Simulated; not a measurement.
**Cu on a two-dimensional sheet of GaP of the honeycomb type: a line through a two-coordinate scan**

One line of a two-coordinate grid on Cu on a two-dimensional sheet of GaP of the honeycomb type (2 atoms of substrate and one adsorbate in a 1 × 1 cell): height of Cu3 above the plane of Ga1 is varied, at position of Cu3 along the long diagonal of the hexagonal surface cell, from above Ga1 = 2.24 Å.

Computed with an electronic-structure code (DFT PBE+D3(BJ), scalar-relativistic, plane waves, PAW, unless a step's input says otherwise).

21 further runs of the same task are left out: 1 that didn't finish, 20 set aside as unsound or not needed. Runs told in other sessions of the task aren't counted.

## Step 1: Starting point

Symmetry: P3m1, No. 156, trigonal system. The conventional cell has a = 3.881 Å, b = 3.881 Å, c = 17.397 Å, α = 90.00°, β = 90.00°, γ = 120.00°. Around Ga (site symmetry 3m) lie 3 P at 2.28 Å. P (site symmetry 3m) is surrounded by 1 Cu at 2.12 Å and 3 Ga at 2.28 Å. Cu (site symmetry 3m) is surrounded by 1 P at 2.12 Å.

Structure file:

```xyz
3
Lattice="3.8812 0.0000 0.0000 -1.9406 3.3612 0.0000 0.0000 0.0000 17.3968" Properties=species:S:1:pos:R:3 pbc="T T T"
Ga    0.0000    2.2408    4.3968
P     1.9406    1.1204    4.0000
Cu    1.9406    1.1204    6.1168
```

This is the geometry of the first run shown, built on a cell relaxed beforehand with the same method.

## Step 2: Plan of the line

Atoms count from 1 in the order of the input.

Cu is moved along a line over the surface and along the normal, above a rigid substrate.

- position of Cu3 along the long diagonal of the hexagonal surface cell, from above Ga1: 9 values from 0.00 to 5.98 Å, periodic
- height of Cu3 above the plane of Ga1: 8 values from 0.75 to 4.29 Å

Nothing else is relaxed. Points are written as (first, second).

## Step 3: Point (2.24 Å, 1.72 Å)

The cell repeats along c, and a dipole correction in the vacuum removes the field between the copies.

Contents of input.yaml:

```yaml
crystal:
  lattice:
    - [3.881207887, 0.0, 0.0]
    - [-1.9406039435, 3.3612246275, 0.0]
    - [0.0, 0.0, 17.3968054408]
  atoms:
    - { symbol: Ga, position: [0.3333333333, 0.6666666667, 0.2527363691] }
    - { symbol: P, position: [0.6666666667, 0.3333333333, 0.2299272711] }
    - { symbol: Cu, position: [0.6666666667, 0.3333333333, 0.3516050956], spin: 1.0 }
basis:
  ecutwfc: 420
kpoints:
  mp_grid: { grid: [9, 9, 1] }
hamiltonian:
  xc: pbe
  pseudopotentials: { kind: paw, paw: { folder: soft_1 } }
  dispersion: d3bj
scf:
  occupations: { method: gaussian, width: 0.05 }
output:
  forces: true
  eigenvalues: true
  populations: true
magnetization:
  spin_polarized: true
efield:
  axis: 3
  dipole_correction: true
  ramp_width: 0.04
```

Started as:

```bash
> dft run input.yaml --threads 1 --pin off --max-ram 3072MiB --backend cpu --events-out ev --progress --plain --runs-dir out
```

What it wrote, cut to the lines that bear on the results:

```text
Warning: RAYON_NUM_THREADS=1 ignored (pool sized by the plan → 1); use --threads N
[...]
Pseudopotentials: kind: paw
Pseudopotential: Ga, paw, valence charge 13, recommended cutoff 420 eV (normal), <dir>
Pseudopotential: P, paw, valence charge 5, recommended cutoff 420 eV (normal), <dir>
Pseudopotential: Cu, paw, valence charge 19, recommended cutoff 420 eV (normal), <dir>
Functional definition: PBE
[...]
Crystal: 3 atoms, lattice volume = 226.952 Å³
Basis set: ecut = 420 eV, 4475 PW (Γ), exchange–correlation on 54×54×240 points (8 copies of the dense FFT grid, shifted against one another)
Bands: 23, of which v1, the nominal top of the filled ones, is band 19 counted from 1 (18 counted from 0)
Symmetry: 6 space group operations
k-points: 12 of 81 (time reversal used)
[...]
Starting moments: Σ|m| = 1 μB on 1 of 3 sites
[...]
SCF iter   1: F=—  HF=-11163.995787 eV  |F-HF|=—  |Δ(HF+E_count)|=         —  Δρ=5.89e-2 (↑5.89e-2 ↓2.24e-2)  dr2=1.54e1  dr2_m=8.53e-1  M=0.531 μB ∫|m|=0.589 μB  β_m=0.30  ethr=3.10e-3  p=-0.000 e·Å  D=-5.52e-6 V/Å  ΔV_dip=0.00 eV  dr2_dipole=9.80e-1  V_vac-E_F(+/−)=4.35/4.35 eV  [...]
spin=Collinear: Resta preconditioning applied to the charge; magnetization (m = ρ↑ − ρ↓) channel mixes plain (no charge-response kernel on spin).
[...]
spin-set hold released at iteration 7 (site moments contracting): the magnetisation degrees of freedom join the quasi-Newton model from the next iteration; the mixer history was flushed
[...]
this state was not tested for a lower state beside it, because the mixer in use, unlike msr1, does not test its closes by its own steps (another_mixer; see scf.mixing.algorithm and scf.lower_state_search)
SCF converged after 18 iterations
Magnetization: 0.1061 μB (18.5530 up, 18.4470 down)
Absolute magnetization: 0.1095 μB (∫|ρ↑−ρ↓|, with the PAW one-centre terms)
Spin contamination: 0.0001 ħ² per cell (⟨S²⟩ above its minimum at these occupations)
Per-site moments (μB) at R_I (Å): [(0.012108098146299649, 0.9387173941820537), (0.0041890031734680795, 0.8731822437056018), (0.008141574320757907, 0.8731822437056018)]
Free energy (F): -11162.578271 eV
[...]
E sigma→0 (E₀):  -11162.576990 eV
Entropy (-TS):   -0.002562 eV (-0.854 meV/atom)
Fermi energy:    -0.766489 eV
Dipole field:    D = -0.004351 V/Å  (p = -0.005457 e·Å, saw-weighted, corrected)
Work function:   Φ+ = 4.1374 eV   Φ− = 4.0617 eV
Levels:          The Fermi level and band energies are counted from a zero that moves with the ramp; work functions are not
[...]
--- Forces (eV/Å), atoms counted from 1 ---
  atom   1  Ga     0.00000000    -0.00000000     0.86122721
  atom   2  P      0.00000000    -0.00000000    -1.74326780
  atom   3  Cu     0.00000000     0.00000000     0.88203544
[...]
--- Band table (eV; the first three rows and the last of 24) ---
[... band rows left out ...]
[...]
--- Löwdin populations: 3 sites ---
  site symbol       q [e]    m [muB]
     0     Ga     13.1767     0.0833
     1      P      5.1035     0.0072
     2     Cu     18.5058     0.0051
  spilling = 0.005783 (of n_electrons = 37.000000)
```

Wall time 24 s (1 thread of Intel Xeon Platinum 8259CL at 2.50GHz (Skylake/Cascade Lake), shared host); peak memory 0.52 GiB.

From the log: work function 4.14 eV (top face), 4.06 eV (bottom face); dipole along +c -0.005 e·Å per cell.

## Step 4: Point (2.24 Å, 2.21 Å)

Changes to input.yaml since step 3:

```diff
@@ -8,3 +8,3 @@
     - { symbol: P, position: [0.6666666667, 0.3333333333, 0.2299272711] }
-    - { symbol: Cu, position: [0.6666666667, 0.3333333333, 0.3516050956], spin: 1.0 }
+    - { symbol: Cu, position: [0.6666666667, 0.3333333333, 0.3797711863], spin: 1.0 }
 basis:
```

Started as:

```bash
> dft run input.yaml --threads 1 --pin off --max-ram 3072MiB --backend cpu --events-out ev --progress --plain --runs-dir out
```

What it wrote, cut to the lines that bear on the results:

```text
[...]
this state was not tested for a lower state beside it, because the mixer in use, unlike msr1, does not test its closes by its own steps (another_mixer; see scf.mixing.algorithm and scf.lower_state_search)
SCF converged after 20 iterations
Magnetization: 0.1415 μB (18.5708 up, 18.4292 down)
Absolute magnetization: 0.1436 μB (∫|ρ↑−ρ↓|, with the PAW one-centre terms)
Spin contamination: 0.0002 ħ² per cell (⟨S²⟩ above its minimum at these occupations)
Per-site moments (μB) at R_I (Å): [(0.009735591412150689, 0.9387173941820537), (0.011717930393350895, 0.9387173941820537), (0.015126401235011197, 1.0753072436791302)]
Free energy (F): -11162.337983 eV
[...]
E sigma→0 (E₀):  -11162.336334 eV
Entropy (-TS):   -0.003299 eV (-1.100 meV/atom)
Fermi energy:    -0.932901 eV
Dipole field:    D = -0.030109 V/Å  (p = -0.037764 e·Å, saw-weighted, corrected)
Work function:   Φ+ = 4.5935 eV   Φ− = 4.0697 eV
Levels:          The Fermi level and band energies are counted from a zero that moves with the ramp; work functions are not
[...]
--- Forces (eV/Å), atoms counted from 1 ---
  atom   1  Ga     0.00000000    -0.00000000     0.83459275
  atom   2  P      0.00000000    -0.00000000     0.09138127
  atom   3  Cu    -0.00000000     0.00000000    -0.92598232
[...]
--- Band table (eV; the first three rows and the last of 24) ---
  k-point 0 ↑: bands = ["-112.7319", "-70.1852", "-70.1183", "-70.1183", "-16.9896", "-16.8965", "-16.8965", "-16.8078", "-16.8078", "-13.8052", "-5.9719", "-3.4722", "-3.4444", "-3.4444", "-2.9296", "-2.9296", "-2.6010", "-2.6010", "-1.8771", "-0.7848", "1.8298", "2.2421", "2.2421"]
[...]
--- Löwdin populations: 3 sites ---
  site symbol       q [e]    m [muB]
     0     Ga     12.9635     0.0698
     1      P      5.1385     0.0257
     2     Cu     18.7389     0.0276
  spilling = 0.004299 (of n_electrons = 37.000000)
```

Run time: 25 s. Hardware: 1 thread of Intel Xeon Platinum 8259CL at 2.50GHz (Skylake/Cascade Lake), shared host; peak memory 0.5 GiB.

Read from this run: work function 4.59 eV (top face), 4.07 eV (bottom face); dipole along +c -0.038 e·Å per cell.

## Step 5: Grid point (2.24 Å, 2.69 Å)

Changes to input.yaml since step 4:

```diff
@@ -8,3 +8,3 @@
     - { symbol: P, position: [0.6666666667, 0.3333333333, 0.2299272711] }
-    - { symbol: Cu, position: [0.6666666667, 0.3333333333, 0.3797711863], spin: 1.0 }
+    - { symbol: Cu, position: [0.6666666667, 0.3333333333, 0.4073624589], spin: 1.0 }
 basis:
```

Started as:

```bash
> dft run input.yaml --threads 1 --pin off --max-ram 3072MiB --backend cpu --events-out ev --progress --plain --runs-dir out
```

What it wrote, cut to the lines that bear on the results:

```text
Warning: RAYON_NUM_THREADS=1 ignored (pool sized by the plan → 1); use --threads N
[...]
[... 5 set-up lines as earlier in the session ...]
[...]
Crystal: 3 atoms, lattice volume = 226.952 Å³
Basis set: ecut = 420 eV, 4475 PW (Γ), exchange–correlation on 54×54×240 points (8 copies of the dense FFT grid, shifted against one another)
Bands: 23, of which v1, the nominal top of the filled ones, is band 19 counted from 1 (18 counted from 0)
[... 1 set-up line as earlier in the session ...]
k-points: 12 of 81 (time reversal used)
[...]
Starting moments: Σ|m| = 1 μB on 1 of 3 sites
[...]
WARN: the starting moments were not kept: the SCF closed with an absolute magnetisation of 6.5e-5 μB, where they sum to 1 μB in size (1 site). That is at most 0.1 of that sum. Measured as dr2_m measures the in/out step, that magnetisation stands 2.6e-10 eV from none, at or under the [...]
Spin contamination: 0.0000 ħ² per cell (⟨S²⟩ above its minimum at these occupations)
Per-site moments (μB) at R_I (Å): [(-1.9043110816842783e-7, 0.9387173941820537), (9.060212689859563e-6, 0.9387173941820537), (1.899048468659088e-5, 1.273307244209719)]
Free energy (F): -11162.040607 eV
[...]
E sigma→0 (E₀):  -11162.039069 eV
Entropy (-TS):   -0.003075 eV (-1.025 meV/atom)
Fermi energy:    -0.896882 eV
Dipole field:    D = -0.025283 V/Å  (p = -0.031710 e·Å, saw-weighted, corrected)
Work function:   Φ+ = 4.5147 eV   Φ− = 4.0749 eV
Levels:          The Fermi level and band energies are counted from a zero that moves with the ramp; work functions are not
[...]
--- Forces (eV/Å), atoms counted from 1 ---
  atom   1  Ga     0.00000000    -0.00000000     0.50480809
  atom   2  P      0.00000000    -0.00000000    -0.12794755
  atom   3  Cu    -0.00000000     0.00000000    -0.37684975
[...]
--- Band table (eV; the first three rows and the last of 24) ---
[... band rows left out ...]
[...]
--- Löwdin populations: 3 sites ---
  site symbol       q [e]    m [muB]
     0     Ga     12.8537     0.0000
     1      P      5.1418     0.0000
     2     Cu     18.8887     0.0000
  spilling = 0.003130 (of n_electrons = 37.000000)
```

Run time: 25 s. Hardware: 1 thread of Intel Xeon Platinum 8259CL at 2.50GHz (Skylake/Cascade Lake), shared host; peak memory 0.48 GiB.

From the log: work function 4.51 eV (top face), 4.07 eV (bottom face); dipole along +c -0.032 e·Å per cell.

## Step 6: Grid point (2.24 Å, 3.09 Å)

Changes to input.yaml since step 5:

```diff
@@ -8,3 +8,3 @@
     - { symbol: P, position: [0.6666666667, 0.3333333333, 0.2299272711] }
-    - { symbol: Cu, position: [0.6666666667, 0.3333333333, 0.4073624589], spin: 1.0 }
+    - { symbol: Cu, position: [0.6666666667, 0.3333333333, 0.430355186], spin: 1.0 }
 basis:
```

Started as:

```bash
> dft run input.yaml --threads 1 --pin off --max-ram 3072MiB --backend cpu --events-out ev --progress --plain --runs-dir out
```

What it wrote, cut to the lines that bear on the results:

```text
Warning: RAYON_NUM_THREADS=1 ignored (pool sized by the plan → 1); use --threads N
[...]
[... 5 set-up lines as earlier in the session ...]
[...]
Crystal: 3 atoms, lattice volume = 226.952 Å³
Basis set: ecut = 420 eV, 4475 PW (Γ), exchange–correlation on 54×54×240 points (8 copies of the dense FFT grid, shifted against one another)
Bands: 23, of which v1, the nominal top of the filled ones, is band 19 counted from 1 (18 counted from 0)
[... 1 set-up line as earlier in the session ...]
k-points: 12 of 81 (time reversal used)
[...]
Starting moments: Σ|m| = 1 μB on 1 of 3 sites
[...]
WARN: the starting moments were not kept: the SCF closed with an absolute magnetisation of 1.4e-5 μB, where they sum to 1 μB in size (1 site). That is at most 0.1 of that sum. Measured as dr2_m measures the in/out step, that magnetisation stands 2.3e-11 eV from none, at or under the [...]
Spin contamination: 0.0000 ħ² per cell (⟨S²⟩ above its minimum at these occupations)
Per-site moments (μB) at R_I (Å): [(1.0307974881033578e-8, 0.9387173941820537), (9.452184753107041e-7, 0.9387173941820537), (3.7133413276093332e-6, 1.4383072441734643)]
Free energy (F): -11161.867787 eV
[...]
E sigma→0 (E₀):  -11161.866717 eV
Entropy (-TS):   -0.002141 eV (-0.714 meV/atom)
Fermi energy:    -1.077381 eV
Dipole field:    D = -0.010616 V/Å  (p = -0.013315 e·Å, saw-weighted, corrected)
Work function:   Φ+ = 4.5497 eV   Φ− = 4.3650 eV
Levels:          The Fermi level and band energies are counted from a zero that moves with the ramp; work functions are not
[...]
--- Forces (eV/Å), atoms counted from 1 ---
  atom   1  Ga     0.00000000    -0.00000000     0.38568192
  atom   2  P      0.00000000    -0.00000000     0.01683970
  atom   3  Cu    -0.00000000     0.00000000    -0.40252039
[...]
--- Band table (eV; the first three rows and the last of 24) ---
[... band rows left out ...]
[...]
--- Löwdin populations: 3 sites ---
  site symbol       q [e]    m [muB]
     0     Ga     12.8284     0.0000
     1      P      5.1361     0.0000
     2     Cu     18.9332     0.0000
  spilling = 0.002765 (of n_electrons = 37.000000)
```

It took 23 s on 1 thread of Intel Xeon Platinum 8259CL at 2.50GHz (Skylake/Cascade Lake), shared host; peak memory 0.52 GiB.

From the log: work function 4.55 eV (top face), 4.37 eV (bottom face); dipole along +c -0.013 e·Å per cell.

## Step 7: Grid point (2.24 Å, 3.59 Å)

Changes to input.yaml since step 6:

```diff
@@ -8,3 +8,3 @@
     - { symbol: P, position: [0.6666666667, 0.3333333333, 0.2299272711] }
-    - { symbol: Cu, position: [0.6666666667, 0.3333333333, 0.430355186], spin: 1.0 }
+    - { symbol: Cu, position: [0.6666666667, 0.3333333333, 0.4590960949], spin: 1.0 }
 basis:
```

Started as:

```bash
> dft run input.yaml --threads 1 --pin off --max-ram 3072MiB --backend cpu --events-out ev --progress --plain --runs-dir out
```

What it wrote, cut to the lines that bear on the results:

```text
[...]
WARN: the starting moments were not kept: the SCF closed with an absolute magnetisation of 9.4e-6 μB, where they sum to 1 μB in size (1 site). That is at most 0.1 of that sum. Measured as dr2_m measures the in/out step, that magnetisation stands 1.3e-11 eV from none, at or under the [...]
this state was not tested for a lower state beside it, because the mixer in use, unlike msr1, does not test its closes by its own steps (another_mixer; see scf.mixing.algorithm and scf.lower_state_search)
SCF converged after 19 iterations
Magnetization: 0.0000 μB (18.5000 up, 18.5000 down)
Absolute magnetization: 0.0000 μB (∫|ρ↑−ρ↓|, with the PAW one-centre terms)
Spin contamination: 0.0000 ħ² per cell (⟨S²⟩ above its minimum at these occupations)
Per-site moments (μB) at R_I (Å): [(8.486745442254227e-8, 0.9387173941820537), (4.772583985937673e-8, 0.9387173941820537), (3.2592604645436956e-6, 1.600998253384994)]
Free energy (F): -11161.705281 eV
[...]
E sigma→0 (E₀):  -11161.704253 eV
Entropy (-TS):   -0.002057 eV (-0.686 meV/atom)
Fermi energy:    -1.273098 eV
Dipole field:    D = 0.006743 V/Å  (p = 0.008457 e·Å, saw-weighted, corrected)
Work function:   Φ+ = 4.5905 eV   Φ− = 4.7078 eV
Levels:          The Fermi level and band energies are counted from a zero that moves with the ramp; work functions are not
[...]
--- Forces (eV/Å), atoms counted from 1 ---
  atom   1  Ga     0.00000000    -0.00000000     0.22145522
  atom   2  P      0.00000000    -0.00000000     0.03466762
  atom   3  Cu    -0.00000000     0.00000000    -0.25612287
[...]
--- Band table (eV; the first three rows and the last of 24) ---
  k-point 0 ↑: bands = ["-112.0062", "-69.4567", "-69.4567", "-69.3891", "-16.8049", "-16.6777", "-16.6777", "-16.6143", "-16.6143", "-13.3240", "-4.7826", "-3.2159", "-2.7355", "-2.7355", "-2.3477", "-2.3477", "-2.2256", "-2.2090", "-2.2090", "-0.5211", "1.0328", "2.5904", "2.5904"]
[...]
--- Löwdin populations: 3 sites ---
  site symbol       q [e]    m [muB]
     0     Ga     12.8065     0.0000
     1      P      5.1371     0.0000
     2     Cu     18.9601     0.0000
  spilling = 0.002605 (of n_electrons = 37.000000)
```

Wall time 23 s (1 thread of Intel Xeon Platinum 8259CL at 2.50GHz (Skylake/Cascade Lake), shared host); peak memory 0.52 GiB.

Read from this run: work function 4.59 eV (top face), 4.71 eV (bottom face); dipole along +c 0.008 e·Å per cell.

## Step 8: The run at (2.24 Å, 4.29 Å)

Changes to input.yaml since step 7:

```diff
@@ -8,3 +8,3 @@
     - { symbol: P, position: [0.6666666667, 0.3333333333, 0.2299272711] }
-    - { symbol: Cu, position: [0.6666666667, 0.3333333333, 0.4590960949], spin: 1.0 }
+    - { symbol: Cu, position: [0.6666666667, 0.3333333333, 0.4993333673], spin: 1.0 }
 basis:
```

Started as:

```bash
> dft run input.yaml --threads 1 --pin off --max-ram 3072MiB --backend cpu --events-out ev --progress --plain --runs-dir out
```

What it wrote, cut to the lines that bear on the results:

```text
[...]
WARN: the starting moments were not kept: the SCF closed with an absolute magnetisation of 5.4e-5 μB, where they sum to 1 μB in size (1 site). That is at most 0.1 of that sum. Measured as dr2_m measures the in/out step, that magnetisation stands 2.5e-10 eV from none, at or under the [...]
this state was not tested for a lower state beside it, because the mixer in use, unlike msr1, does not test its closes by its own steps (another_mixer; see scf.mixing.algorithm and scf.lower_state_search)
SCF converged after 19 iterations
Magnetization: 0.0000 μB (18.5000 up, 18.5000 down)
Absolute magnetization: 0.0001 μB (∫|ρ↑−ρ↓|, with the PAW one-centre terms)
Spin contamination: 0.0000 ħ² per cell (⟨S²⟩ above its minimum at these occupations)
Per-site moments (μB) at R_I (Å): [(8.374866764658857e-8, 0.9387173941820537), (2.4254688749479747e-7, 0.9387173941820537), (2.966745013380481e-5, 1.600998253384994)]
Free energy (F): -11161.574608 eV
[...]
E sigma→0 (E₀):  -11161.573584 eV
Entropy (-TS):   -0.002048 eV (-0.683 meV/atom)
Fermi energy:    -1.469027 eV
Dipole field:    D = 0.027505 V/Å  (p = 0.034497 e·Å, saw-weighted, corrected)
Work function:   Φ+ = 4.6185 eV   Φ− = 5.0970 eV
Levels:          The Fermi level and band energies are counted from a zero that moves with the ramp; work functions are not
[...]
--- Forces (eV/Å), atoms counted from 1 ---
  atom   1  Ga     0.00000000    -0.00000000     0.09713299
  atom   2  P      0.00000000    -0.00000000     0.03166970
  atom   3  Cu    -0.00000000     0.00000000    -0.12881099
[...]
--- Band table (eV; the first three rows and the last of 24) ---
  k-point 0 ↑: bands = ["-112.1345", "-69.5892", "-69.5892", "-69.5129", "-16.6151", "-16.4860", "-16.4860", "-16.4234", "-16.4234", "-13.1292", "-4.4656", "-3.4616", "-2.5383", "-2.5383", "-2.4861", "-2.4861", "-2.3866", "-2.3408", "-2.3408", "-0.3431", "0.8524", "2.5835", "2.7786"]
[...]
--- Löwdin populations: 3 sites ---
  site symbol       q [e]    m [muB]
     0     Ga     12.7888     0.0000
     1      P      5.1423     0.0000
     2     Cu     18.9731     0.0000
  spilling = 0.002589 (of n_electrons = 37.000000)
```

It took 22 s on 1 thread of Intel Xeon Platinum 8259CL at 2.50GHz (Skylake/Cascade Lake), shared host; peak memory 0.52 GiB.

Read from this run: work function 4.62 eV (top face), 5.10 eV (bottom face); dipole along +c 0.034 e·Å per cell.

## Step 9: The line in numbers

```
height of Cu3 above the plane of Ga1 (Å)  step  energy (eV)  slope (eV per Å)  magnetic moment (μB per cell)  work function of the top face (eV)  dipole moment (e·Å)
                                    1.72     3         0.00             −0.88                          0.106                                4.14               −0.005
                                    2.21     4         0.24              0.93                          0.141                                4.59               −0.038
                                    2.69     5         0.54              0.38                          0.000                                4.51               −0.032
                                    3.09     6         0.71              0.40                          0.000                                4.55               −0.013
                                    3.59     7         0.87              0.26                          0.000                                4.59                0.009
                                    4.29     8         1.00              0.13                          0.000                                4.62                0.035
```

Energies count from the lowest point of the line. Slopes come from the forces (and the stress, where the cell changes), not from differences of energies.

The lowest point computed is at the end of the line, 1.72 Å, but the slope there points inward, so the minimum lies between it and the next point. The highest point computed, at 4.29 Å, lies 1.00 eV above the lowest. This is one cut through a surface in two coordinates; the map's lowest point lies off it. The host is rigid and the atom is kept to this plane, so wells and barriers of the map are not those of diffusion.
